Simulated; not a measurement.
# C4H10O (2-methyl-1-propanol) at wB97X/cc-pVDZ

What is the electronic atomisation energy of C4H10O (2-methyl-1-propanol) at wB97X/cc-pVDZ? 

The calculation is run with an electronic-structure code.

### Step 1. Starting point

C4H10O: 15 atoms, total charge 0, spin state singlet. As SMILES, `CC(C)CO`. The shape is that of a PBE0-D4/def2-TZVP optimisation.

Bond lengths: C1–C2 1.521 Å, C2–C3 1.521 Å, C2–C4 1.522 Å, C4–O5 1.411 Å, C1–H6 1.093 Å, C1–H7 1.093 Å, C1–H8 1.096 Å, C2–H9 1.097 Å, C3–H10 1.093 Å, C3–H11 1.095 Å, C3–H12 1.092 Å, C4–H13 1.093 Å, C4–H14 1.102 Å, O5–H15 0.960 Å. Some angles: C1–C2–C3 111.1°, C1–C2–C4 111.5°, C3–C2–C4 109.7°, C2–C4–O5 114.1°, C1–C2–H9 108.4°, C3–C2–H9 108.8°, C4–C2–H9 107.1°, C2–C1–H6 112.0°, C2–C1–H7 111.1°, C2–C1–H8 110.8°.

### Step 2. A single-point energy at wB97X/cc-pVDZ

Input file input.yaml:

```yaml
crystal:
  periodic: [false, false, false]
  atoms:
    - {symbol: C, position_ang: [-0.894400, -0.093100, 1.101200]}
    - {symbol: C, position_ang: [0.344700, 0.123400, 0.245900]}
    - {symbol: C, position_ang: [1.128800, -1.169000, 0.078800]}
    - {symbol: C, position_ang: [-0.012300, 0.687300, -1.122400]}
    - {symbol: O, position_ang: [-0.647600, 1.946300, -1.078300]}
    - {symbol: H, position_ang: [-1.432100, 0.840900, 1.285900]}
    - {symbol: H, position_ang: [-0.631200, -0.507000, 2.077500]}
    - {symbol: H, position_ang: [-1.582400, -0.796400, 0.619200]}
    - {symbol: H, position_ang: [0.983900, 0.863600, 0.742600]}
    - {symbol: H, position_ang: [2.031500, -1.015500, -0.518300]}
    - {symbol: H, position_ang: [0.523400, -1.931600, -0.421700]}
    - {symbol: H, position_ang: [1.433000, -1.573600, 1.046800]}
    - {symbol: H, position_ang: [0.899800, 0.836400, -1.706300]}
    - {symbol: H, position_ang: [-0.629200, -0.045900, -1.666100]}
    - {symbol: H, position_ang: [-1.515900, 1.834100, -0.684800]}
basis:
  gaussian:
    orbitals: cc-pVDZ
hamiltonian:
  xc: {name: wB97X}
accuracy: high
output:
  orbitals: {seedname: orbitals}
```

On the command line:

```console
$ dft run input.yaml --threads 1 --pin off --max-ram 3480MiB --events-out events.jsonl --progress --plain --runs-dir runs
```

The log of the run:

```text
Warning: RAYON_NUM_THREADS=1 ignored (pool sized by the plan → 1); use --threads N
Functional definition: wB97X
  name "wB97X"
  parameter omega = 0.3/bohr
  parameter cx = 0.157706
  parameter cx1 = 0.726479
  parameter cx2 = 1.04760
  parameter cx3 = -5.70635
  parameter cx4 = 13.2794
  parameter css1 = -4.33879
  parameter css2 = 18.2308
  parameter css3 = -31.7430
  parameter css4 = 17.2901
  parameter cos1 = 2.37031
  parameter cos2 = -11.3995
  parameter cos3 = 6.58405
  parameter cos4 = -3.78132
  exchange = spin_sum(e_x_unif_sr(omega)*poly(b97_u_x, 1 - cx, cx1, cx2, cx3, cx4)) + cx*exact_x_sr(omega)
      + exact_x_lr(omega)
  correlation = spin_sum(e_c_pw_same_spin*poly(b97_u_same, 1, css1, css2, css3, css4))
      + integral(e_c_pw_opposite_spin*poly(b97_u_opposite, 1, cos1, cos2, cos3, cos4))
2999 factors; integrals over basis functions are off by at most 3.5e-9 eV
463 factors; integrals over basis functions are off by at most 1.9e-9 eV
mean field evaluation 1: about -6352.4922 eV, gradient 4.5e1 eV
mean field evaluation 2: about -6354.4185 eV, gradient 3.6e1 eV
mean field evaluation 4: about -6356.7863 eV, gradient 1.7e0 eV
mean field evaluation 8: about -6357.0076 eV, gradient 9.5e-2 eV
mean field evaluation 16: about -6357.0076 eV, gradient 4.3e-5 eV
mean field -6357.00764718 eV, -233.6157220994 hartree, gradient 3.0e-8 eV, S^2 0.000000; 0 other end points of the search recorded, 0 dependent functions left out
reference -6357.00764405 eV, -233.6157219843 hartree; 21, 21 occupied and 99, 99 virtual orbitals, 2999 factors
Total energy: -6357.00764405 eV, -233.6157219843 hartree
```

Wall time 52 s (1 thread of Arm Neoverse V2, shared host); peak memory 0.81 GiB.

### Step 3. The C atom at the same level

Input file in.yaml:

```yaml
crystal:
  periodic: [false, false, false]
  atoms:
    - {symbol: C, position_ang: [0.000000, 0.000000, 0.000000]}
basis:
  gaussian: {orbitals: cc-pVDZ}
magnetization: {spin_polarized: true, initial_magnetization: 2}
hamiltonian: {xc: {name: wB97X}}
accuracy: high
```

Run the same way, it converges to -37.83957 Eh (log not shown).

### Step 4. The H atom, same level

Input file in.yaml:

```yaml
crystal:
  periodic: [false, false, false]
  atoms:
    - symbol: H
      position_ang: [0.000000, 0.000000, 0.000000]
basis:
  gaussian: {orbitals: cc-pVDZ}
magnetization: {spin_polarized: true, initial_magnetization: 1}
hamiltonian: {xc: {name: wB97X}}
accuracy: high
```

On the command line:

```console
$ dft run in.yaml --threads 1 --pin off --max-ram 3480MiB --events-out events.jsonl --progress --plain --runs-dir runs
```

The log of the run (excerpt; [...] marks lines left out):

```text
Warning: RAYON_NUM_THREADS=1 ignored (pool sized by the plan → 1); use --threads N
[... 2 set-up lines as earlier in the session ...]
[...]
      + exact_x_lr(omega)
[...]
      + integral(e_c_pw_opposite_spin*poly(b97_u_opposite, 1, cos1, cos2, cos3, cos4))
15 factors; integrals over basis functions are off by at most 4.6e-8 eV
15 factors; integrals over basis functions are off by at most 1.0e-9 eV
[...]
mean field -13.62208925 eV, -0.5006025464 hartree, gradient 3.8e-9 eV, S^2 0.750000; 0 other end points of the search recorded, 0 dependent functions left out
reference -13.62208946 eV, -0.5006025542 hartree; 1, 0 occupied and 4, 5 virtual orbitals, 15 factors
Total energy: -13.62208946 eV, -0.5006025542 hartree
```

Run time: 0.46 s. Hardware: 1 thread of Arm Neoverse V2, shared host; peak memory 0.089 GiB.

### Step 5. The O atom, same level

Input file job.yaml:

```yaml
crystal:
  periodic: [false, false, false]
  atoms:
    - symbol: O
      position_ang: [0.000000, 0.000000, 0.000000]
basis:
  gaussian:
    orbitals: cc-pVDZ
total_charge: 0
magnetization:
  spin_polarized: true
  initial_magnetization: 2
hamiltonian:
  xc: {name: wB97X}
accuracy: high
```

Run the same way, it converges to -75.05025 Eh (log not shown).

### Step 6. Results

At wB97X/cc-pVDZ:

```
                     quantity          value
       molecule: total energy  -233.61572 Eh
        molecule: HOMO energy       -9.91 eV
        molecule: LUMO energy        3.80 eV
      molecule: HOMO–LUMO gap       13.71 eV
         C atom: total energy   -37.83957 Eh
                 C atom: ⟨S²⟩          2.004
         H atom: total energy    -0.50060 Eh
                 H atom: ⟨S²⟩          0.750
         O atom: total energy   -75.05025 Eh
                 O atom: ⟨S²⟩          2.003
electronic atomisation energy      59.896 eV
```

What this shows: Taking the molecule apart into free atoms costs 59.90 eV (1381 kcal/mol), before zero-point energy and without spin-orbit coupling.
